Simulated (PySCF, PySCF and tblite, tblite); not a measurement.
# ethenyl 2-methylpropanoate (C₆H₁₀O₂): a path driven as rotation about a bond, and NMR exchange

Aim: the barrier and rate of rotation about a bond in ethenyl 2-methylpropanoate (C₆H₁₀O₂) (`C=COC(=O)C(C)C`), and what it does to NMR lines.

Programs: PySCF 2.14.0 with density-fitted response routines of our own, and tblite 0.8.0. All values are computed, except where a source is named. Atoms count from 0 throughout.

### 1 The molecule as given

18 atoms, charge 0, multiplicity 1; geometry from: force field or distance geometry start.

Bonds of the start (Å): C0–C1 1.35, C0–H8 1.08, C0–H9 1.09, C1–H10 1.08, C1–O2 1.39, C3–C5 1.52, C3–O4 1.22, C5–C6 1.53, C5–C7 1.51, C5–H11 1.10, C6–H12 1.08, C6–H13 1.10, C6–H14 1.10, C7–H15 1.10, C7–H16 1.10, C7–H17 1.10, O2–C3 1.39.

### 2 GFN2-xTB relaxation, start minimum

What the job is given:

```
{"job": {"xc": "GFN2-xTB", "basis": "xTB", "kind": "relax"}, "charge": 0, "multiplicity": 1}
C      3.608000    -0.247000    -0.297000
C      2.346500    -0.553800    -0.657600
O      1.264900    -0.123100     0.098700
C      0.015300    -0.487200    -0.376600
O     -0.212700    -1.171500    -1.356800
C     -1.055300     0.075000     0.550100
C     -1.260100     1.556100     0.239600
C     -2.349900    -0.698300     0.420300
H      4.449300    -0.594100    -0.880000
H      3.795500     0.362300     0.584300
H      2.112100    -1.164000    -1.516600
H     -0.704900    -0.044400     1.588000
H     -1.590900     1.700500    -0.782700
H     -0.328400     2.118000     0.375400
H     -2.021500     1.995500     0.906200
H     -2.199700    -1.766700     0.630100
H     -3.104400    -0.329300     1.126600
H     -2.772400    -0.621800    -0.594300
```

On the command line:

```bash
> OMP_NUM_THREADS=1 python ens_run.py task.json out
```

The driver reads the study from task.json and runs its stages one after another.

The log of the run:

```text
step      E/eV     max force
  0    -709.07926    1.767
  1    -709.15017    1.442
  2    -709.18201    0.346
  3    -709.18689    0.363
  4    -709.19036    0.189
  5    -709.19291    0.140
  6    -709.19645    0.102
  7    -709.19738    0.098
  8    -709.19859    0.114
  9    -709.19967    0.096
 10    -709.20060    0.081
 11    -709.20105    0.047
 12    -709.20134    0.042
 13    -709.20163    0.046
 14    -709.20194    0.057
 15    -709.20219    0.053
 16    -709.20238    0.033
 17    -709.20253    0.031
 18    -709.20266    0.026
 19    -709.20277    0.033
 20    -709.20288    0.031
 21    -709.20301    0.024
 22    -709.20314    0.029
 23    -709.20324    0.021
 24    -709.20332    0.021
 25    -709.20339    0.020
 26    -709.20347    0.018
 27    -709.20354    0.023
 28    -709.20363    0.027
 29    -709.20374    0.028
 30    -709.20386    0.029
 31    -709.20398    0.030
 32    -709.20408    0.019
 33    -709.20416    0.021
 34    -709.20425    0.021
 35    -709.20436    0.026
 36    -709.20447    0.024
 37    -709.20455    0.019
 38    -709.20462    0.020
 39    -709.20468    0.019
 40    -709.20472    0.015
 41    -709.20474    0.013
 42    -709.20477    0.012
 43    -709.20480    0.013
 44    -709.20483    0.015
 45    -709.20487    0.016
 46    -709.20490    0.013
 47    -709.20493    0.013
 48    -709.20497    0.013
 49    -709.20500    0.010
 50    -709.20502    0.009
 51    -709.20503    0.009
 52    -709.20505    0.012
 53    -709.20506    0.009
 54    -709.20507    0.007
 55    -709.20508    0.006
 56    -709.20509    0.007
 57    -709.20510    0.007
 58    -709.20511    0.009
 59    -709.20513    0.012
 60    -709.20515    0.012
 61    -709.20517    0.012
 62    -709.20519    0.015
 63    -709.20521    0.016
 64    -709.20524    0.015
 65    -709.20526    0.013
 66    -709.20528    0.011
 67    -709.20530    0.008
 68    -709.20531    0.007
 69    -709.20531    0.008
 70    -709.20532    0.008
 71    -709.20532    0.006
 72    -709.20533    0.005
 73    -709.20533    0.004
 74    -709.20533    0.005
 75    -709.20533    0.005
 76    -709.20534    0.005
 77    -709.20534    0.005
 78    -709.20534    0.006
 79    -709.20535    0.008
 80    -709.20535    0.008
 81    -709.20536    0.006
 82    -709.20537    0.007
 83    -709.20538    0.008
 84    -709.20539    0.010
 85    -709.20540    0.010
 86    -709.20542    0.008
 87    -709.20543    0.008
 88    -709.20544    0.007
 89    -709.20545    0.007
 90    -709.20546    0.008
 91    -709.20547    0.008
 92    -709.20549    0.010
 93    -709.20551    0.010
 94    -709.20553    0.012
 95    -709.20556    0.016
 96    -709.20561    0.017
 97    -709.20565    0.014
 98    -709.20567    0.011
 99    -709.20569    0.011
100    -709.20571    0.011
101    -709.20574    0.012
102    -709.20576    0.009
103    -709.20577    0.016
104    -709.20578    0.006
105    -709.20579    0.007
106    -709.20580    0.008
107    -709.20580    0.008
108    -709.20581    0.009
109    -709.20582    0.009
110    -709.20584    0.009
111    -709.20586    0.011
112    -709.20588    0.012
113    -709.20591    0.014
114    -709.20594    0.013
115    -709.20597    0.010
116    -709.20598    0.009
117    -709.20599    0.007
118    -709.20600    0.008
119    -709.20601    0.007
120    -709.20601    0.005
121    -709.20601    0.005
122    -709.20602    0.005
123    -709.20602    0.005
124    -709.20602    0.005
125    -709.20603    0.005
126    -709.20604    0.008
127    -709.20604    0.010
128    -709.20605    0.009
129    -709.20607    0.008
130    -709.20608    0.008
131    -709.20609    0.011
132    -709.20611    0.011
133    -709.20613    0.010
134    -709.20614    0.017
135    -709.20616    0.013
136    -709.20618    0.011
137    -709.20619    0.010
138    -709.20620    0.007
139    -709.20621    0.006
140    -709.20621    0.005
141    -709.20622    0.005
142    -709.20622    0.005
143    -709.20623    0.005
144    -709.20623    0.004
145    -709.20623    0.004
146    -709.20624    0.003
```

The energy fell by 0.127 eV, and the atoms moved 0.15 Å (root mean square).

### 3 Relaxed scan, rotation

What the job is given:

```
{"job": {"xc": "GFN2-xTB", "basis": "xTB", "coordinate": [["t", [4, 3, 2, 1], 0.5], ["t", [5, 3, 2, 1], 0.5]], "kind": "drive"}, "charge": 0, "multiplicity": 1}
C      3.570061    -0.345371    -0.240835
C      2.338617    -0.541480    -0.671891
O      1.251972    -0.188503     0.093445
C      0.014991    -0.410326    -0.398022
O     -0.200724    -0.916078    -1.465306
C     -1.033022     0.104726     0.567178
C     -1.313983     1.566423     0.200325
C     -2.298842    -0.740615     0.473967
H      4.411648    -0.624736    -0.845307
H      3.764733     0.095290     0.720700
H      2.090359    -0.981290    -1.629792
H     -0.615288     0.063755     1.577136
H     -1.693437     1.629548    -0.817176
H     -0.406919     2.162196     0.273958
H     -2.058101     1.980944     0.876150
H     -2.102323    -1.761495     0.792459
H     -3.078286    -0.321536     1.105076
H     -2.650214    -0.765133    -0.554400
```

The log of the run:

```text
point  coordinate     E/eV
  0    -73.800     -709.17656
  1    -59.200     -709.09676
  2    -44.400     -708.97581
  3    -29.400     -708.83865
  4    -14.100     -708.72162
  5      1.400     -708.65489
  6     16.900     -708.64555
  7     32.100     -708.67658
  8     47.300     -708.77879
  9     62.100     -708.86298
 10     76.800     -708.88439
 11     91.500     -708.87556
```

The highest point is number 6, 12.2 kcal/mol above the first.

### 4 Nudged elastic band, leg 1

Changed since step 3:

```diff
@@ -1,2 +1,2 @@
-{"job": {"xc": "GFN2-xTB", "basis": "xTB", "coordinate": [["t", [4, 3, 2, 1], 0.5], ["t", [5, 3, 2, 1], 0.5]], "kind": "drive"}, "charge": 0, "multiplicity": 1}
+{"job": {"xc": "GFN2-xTB", "basis": "xTB", "kind": "neb"}, "charge": 0, "multiplicity": 1}
 C      3.570061    -0.345371    -0.240835
```

The log of the run:

```text
image   E - E0 / eV
  0       0.0000
  1       0.1092
  2       0.4318
  3       0.5351
  4       0.4135
  5       0.3422
  6       0.3181
```

The highest point is number 3, 12.3 kcal/mol above the first.

### 5 Saddle search, leg 1

What the job is given:

```
{"job": {"xc": "GFN2-xTB", "basis": "xTB", "kind": "saddle"}, "charge": 0, "multiplicity": 1}
C      3.227196    -0.035157    -0.011895
C      2.048260    -0.109671    -0.603228
O      1.196884    -1.162352    -0.408437
C     -0.163822    -1.080136    -0.495956
O     -0.742786    -1.848391    -1.205565
C     -0.857415    -0.095304     0.436072
C     -0.820002     1.334151    -0.114106
C     -2.304261    -0.549348     0.630415
H      3.919578     0.743041    -0.272493
H      3.537911    -0.757524     0.720748
H      1.737140     0.596361    -1.364743
H     -0.326387    -0.118996     1.394954
H     -1.235546     1.364389    -1.119105
H      0.191952     1.730871    -0.131711
H     -1.421652     1.978068     0.523896
H     -2.340334    -1.548491     1.056934
H     -2.830722     0.133299     1.292681
H     -2.815993    -0.574811    -0.328462
```

The log of the run:

```text
step      E/eV     max force
  0    -708.67113   0.0581
  1    -708.65902   0.0992
  2    -708.64810   0.1825
  3    -708.65392   0.0462
  4    -708.64799   0.0838
  5    -708.64416   0.0849
  6    -708.64347   0.0717
  7    -708.64357   0.1478
  8    -708.64354   0.0445
  9    -708.64371   0.0391
 10    -708.64383   0.0375
 11    -708.64392   0.0199
 12    -708.64394   0.0129
 13    -708.64396   0.0075
 14    -708.64396   0.0024
lowest wavenumbers (cm-1): -127.2 15.1 69.7 171.8 184.6 218.5
```

Point group C1; 1 imaginary mode, 127i cm⁻¹, carried by O2, O4, C1, H10. Steps downhill from it reached both ends.

### 6 Shieldings, start: PBE0/pcSseg-1 in dimethylsulfoxide

What the job is given:

```
{"job": {"kind": "nmr", "xc": "PBE0", "basis": "pcSseg-1", "solvent": "dimethylsulfoxide", "pop": false}, "charge": 0, "multiplicity": 1}
C      3.570061    -0.345371    -0.240835
C      2.338617    -0.541480    -0.671891
O      1.251972    -0.188503     0.093445
C      0.014991    -0.410326    -0.398022
O     -0.200724    -0.916078    -1.465306
C     -1.033022     0.104726     0.567178
C     -1.313983     1.566423     0.200325
C     -2.298842    -0.740615     0.473967
H      4.411648    -0.624736    -0.845307
H      3.764733     0.095290     0.720700
H      2.090359    -0.981290    -1.629792
H     -0.615288     0.063755     1.577136
H     -1.693437     1.629548    -0.817176
H     -0.406919     2.162196     0.273958
H     -2.058101     1.980944     0.876150
H     -2.102323    -1.761495     0.792459
H     -3.078286    -0.321536     1.105076
H     -2.650214    -0.765133    -0.554400
```

The log of the run:

```text
coarse grid: 14888 points
cycle   1  E = -384.3963534076  dE =  1.141e+00  |g| = 8.918e-01  |ddm| = 3.656e+00
cycle   2  E = -384.1421868228  dE =  2.542e-01  |g| = 1.481e+00  |ddm| = 1.431e+00
cycle   3  E = -384.5395666943  dE = -3.974e-01  |g| = 2.260e-01  |ddm| = 9.966e-01
cycle   4  E = -384.5488926409  dE = -9.326e-03  |g| = 6.679e-02  |ddm| = 1.751e-01
cycle   5  E = -384.5495586463  dE = -6.660e-04  |g| = 2.089e-02  |ddm| = 4.185e-02
cycle   6  E = -384.5496462530  dE = -8.761e-05  |g| = 4.846e-03  |ddm| = 1.586e-02
cycle   7  E = -384.5496509868  dE = -4.734e-06  |g| = 1.528e-03  |ddm| = 4.232e-03
final grid: 143384 points
cycle   8  E = -384.6193929251  dE = -2.706e-05  |g| = 1.423e-02  |ddm| = 2.895e-02
cycle   9  E = -384.6193455923  dE =  4.733e-05  |g| = 2.150e-02  |ddm| = 2.205e-02
cycle  10  E = -384.6194318928  dE = -8.630e-05  |g| = 1.867e-03  |ddm| = 1.341e-02
cycle  11  E = -384.6194325592  dE = -6.664e-07  |g| = 3.690e-04  |ddm| = 1.201e-03
cycle  12  E = -384.6194325781  dE = -1.889e-08  |g| = 1.852e-04  |ddm| = 3.297e-04
cycle  13  E = -384.6194325844  dE = -6.306e-09  |g| = 3.358e-05  |ddm| = 1.278e-04
cycle  14  E = -384.6194325846  dE = -2.366e-10  |g| = 9.882e-06  |ddm| = 3.006e-05
converged SCF energy = -384.6194325846

GIAO shielding tensors (ppm)
atom      isotropic    diamagn.    paramagn.     s11        s22        s33       span
  0 C       84.340     255.160    -170.820    -19.830    103.883    168.967    188.797
  1 C       37.690     252.808    -215.118    -77.275     66.204    124.142    201.417
  2 O       74.665     403.688    -329.022    -83.612    104.550    203.058    286.670
  3 C        3.529     254.343    -250.814   -104.276     48.084     66.778    171.054
  4 O      -55.738     404.715    -460.452   -313.911   -196.493    343.191    657.102
  5 C      147.574     247.251     -99.677    133.950    140.918    167.854     33.904
  6 C      164.475     247.667     -83.193    150.295    155.320    187.808     37.513
  7 C      167.803     246.968     -79.165    154.787    161.246    187.375     32.588
  8 H       26.540      27.169      -0.629     24.831     25.216     29.573      4.742
  9 H       26.385      31.474      -5.089     23.847     24.670     30.639      6.791
 10 H       23.758      30.816      -7.058     20.191     22.244     28.839      8.648
 11 H       28.967      33.014      -4.046     25.395     27.994     33.513      8.118
 12 H       30.628      30.649      -0.020     27.160     29.077     35.648      8.488
 13 H       30.173      31.012      -0.840     25.323     28.917     36.278     10.955
 14 H       30.324      29.723       0.602     26.254     27.789     36.930     10.676
 15 H       30.453      29.700       0.753     26.015     27.985     37.360     11.344
 16 H       30.655      29.072       1.583     26.312     28.408     37.244     10.931
 17 H       30.303      30.352      -0.049     26.717     28.982     35.210      8.493
```

It took 31 s on 1 thread of Arm Neoverse V1, shared host; peak memory 0.95 GiB.

In short: HOMO -7.47 eV, LUMO -0.41 eV; dipole 2.25 D.

### 7 Shieldings, saddle of leg 1: PBE0/pcSseg-1 in dimethylsulfoxide

What the job is given:

```
{"job": {"kind": "nmr", "xc": "PBE0", "basis": "pcSseg-1", "solvent": "dimethylsulfoxide", "pop": false}, "charge": 0, "multiplicity": 1}
C      3.242620    -0.021170    -0.034050
C      2.069624    -0.181189    -0.619682
O      1.191314    -1.153266    -0.223844
C     -0.154023    -1.024546    -0.491523
O     -0.664349    -1.646570    -1.371941
C     -0.883410    -0.102600     0.467221
C     -0.827358     1.328732    -0.081844
C     -2.328748    -0.564139     0.630560
H      3.940016     0.707837    -0.399376
H      3.537766    -0.628896     0.801578
H      1.757785     0.407497    -1.475258
H     -0.362870    -0.134614     1.429931
H     -1.252884     1.364613    -1.082666
H      0.195131     1.698771    -0.116378
H     -1.406051     1.986496     0.562437
H     -2.363984    -1.567861     1.046509
H     -2.865052     0.109157     1.294426
H     -2.825530    -0.578254    -0.336099
```

The log of the run:

```text
coarse grid: 14888 points
cycle   1  E = -384.3670239643  dE =  1.137e+00  |g| = 9.187e-01  |ddm| = 3.659e+00
cycle   2  E = -384.0747741397  dE =  2.922e-01  |g| = 1.566e+00  |ddm| = 1.500e+00
cycle   3  E = -384.5201968956  dE = -4.454e-01  |g| = 2.292e-01  |ddm| = 1.042e+00
cycle   4  E = -384.5299916721  dE = -9.795e-03  |g| = 6.875e-02  |ddm| = 1.873e-01
cycle   5  E = -384.5306821685  dE = -6.905e-04  |g| = 2.313e-02  |ddm| = 4.654e-02
cycle   6  E = -384.5307882404  dE = -1.061e-04  |g| = 5.606e-03  |ddm| = 1.777e-02
cycle   7  E = -384.5307947185  dE = -6.478e-06  |g| = 1.808e-03  |ddm| = 5.036e-03
final grid: 143384 points
cycle   8  E = -384.6005795390  dE = -2.773e-05  |g| = 1.535e-02  |ddm| = 3.086e-02
cycle   9  E = -384.6005142012  dE =  6.534e-05  |g| = 2.436e-02  |ddm| = 2.493e-02
cycle  10  E = -384.6006249563  dE = -1.108e-04  |g| = 2.136e-03  |ddm| = 1.550e-02
cycle  11  E = -384.6006258287  dE = -8.724e-07  |g| = 4.338e-04  |ddm| = 1.389e-03
cycle  12  E = -384.6006258566  dE = -2.791e-08  |g| = 2.001e-04  |ddm| = 4.056e-04
cycle  13  E = -384.6006258643  dE = -7.750e-09  |g| = 3.503e-05  |ddm| = 1.456e-04
cycle  14  E = -384.6006258646  dE = -2.500e-10  |g| = 1.167e-05  |ddm| = 3.282e-05
converged SCF energy = -384.6006258646

GIAO shielding tensors (ppm)
atom      isotropic    diamagn.    paramagn.     s11        s22        s33       span
  0 C       86.970     255.257    -168.286    -17.177    111.472    166.617    183.794
  1 C       31.446     255.460    -224.014    -78.727     67.522    105.541    184.268
  2 O       88.089     404.365    -316.276    -16.487    115.762    164.992    181.479
  3 C       -4.534     252.653    -257.188   -123.417     47.685     62.130    185.548
  4 O     -148.266     402.448    -550.714   -463.238   -282.349    300.787    764.025
  5 C      145.514     250.825    -105.311    133.708    134.384    168.450     34.742
  6 C      166.112     249.509     -83.397    154.432    158.063    185.840     31.408
  7 C      166.343     246.534     -80.190    151.214    161.048    186.768     35.554
  8 H       26.819      28.806      -1.987     24.600     25.937     29.919      5.319
  9 H       26.638      30.927      -4.290     23.492     25.516     30.905      7.413
 10 H       24.858      31.547      -6.689     22.728     23.629     28.218      5.490
 11 H       28.892      33.836      -4.944     24.970     28.653     33.052      8.082
 12 H       30.732      31.653      -0.921     27.488     28.766     35.942      8.454
 13 H       29.916      32.472      -2.556     24.563     29.389     35.795     11.231
 14 H       30.320      30.880      -0.560     26.018     28.145     36.798     10.780
 15 H       30.408      29.360       1.048     25.949     27.946     37.330     11.381
 16 H       30.653      29.191       1.463     26.314     28.404     37.242     10.929
 17 H       30.261      30.248       0.013     26.909     28.621     35.253      8.344
```

Wall time 37 s (1 thread of Arm Neoverse V1, shared host); peak memory 0.93 GiB.

This run: HOMO -7.17 eV, LUMO -0.64 eV; dipole 3.94 D.

The fields below are evaluated on a grid from the run's orbitals.

Frontier orbitals at PBE0/pcSseg-1, with the share of their density that lies nearest to each atom:

```tsv
orbital	energy (eV)	lies on
HOMO	-7.17	C0 36 %; O2 23 %; C1 21 %
LUMO	-0.64	C3 45 %; O4 27 %
```

ELF in a plane through or near 6 of the atoms.

Ten even steps from '0' (0.00) to '9' (1.00):
```
0000000000000000000000000000
0000000000000000000000000000
0000000000000000000000000000
0000000000000001561000000000
0000000000006515998100000000
0000000000049978999100000000
0000364111029987995000000000
0002999333006973650011000000
0006999667500158721687100000
0003999289510142375897200000
0000364778431153292485100000
0000146454476155683352000000
0000036510788233139981000000
0000012100787111049993000000
0000000000675000029992000000
0000000000121000005630000000
0000000000000000000000000000
0000000000000000000000000000
0000000000000000000000000000
0000000000000000000000000000
```
The map spans 13.2 Å across and 9.2 Å up, centred on the molecule. Atoms in the plane (x, y in Å): C0 (-3.2, -0.2), C5 (0.9, -0.1), C7 (2.4, -0.5), H8 (-4.0, 0.6), H14 (1.4, 2.0), H15 (2.5, -1.5).

log10 of the density (e/Å³) in the same plane.

Ten even steps from ' ' (-4.0) to '@' (1.6):
```
                                                        
                                                        
                        ..::::::::::..                  
                      ..::------====--::                
                    ..::--====++++++==--..              
        ..::::::::::::==++******##**++--::..            
      ::--====--------==++########**++----::..          
    ..--==++++++========++**######**======--::..        
    ::--++####******++====++**####**++++++==--..        
    ::--++########****++==++**######**##**++==::        
    ::--==**##@@####****++++**@@%%##%%####++==::..      
    ..--==++**####****##******######@@%%**++--::        
    ..::--++++**++++######****++++**####**==--..        
      ..::========++**##**++++====++**##**==--..        
      ..::::------==++++++====----==++++++--::          
          ......::::--==----::::::--------::..          
                  ....::::..........::::::..            
                                                        
                                                        
                                                        
```
The map spans 13.2 Å across and 9.2 Å up, centred on the molecule. Atoms in the plane (x, y in Å): C0 (-3.2, -0.2), C5 (0.9, -0.1), C7 (2.4, -0.5), H8 (-4.0, 0.6), H14 (1.4, 2.0), H15 (2.5, -1.5).

On the surface of density 0.002 e/bohr³ the electrostatic potential runs from -1.85 V near O4 to 1.36 V near H10.

(Continued in part 2 of 2.)
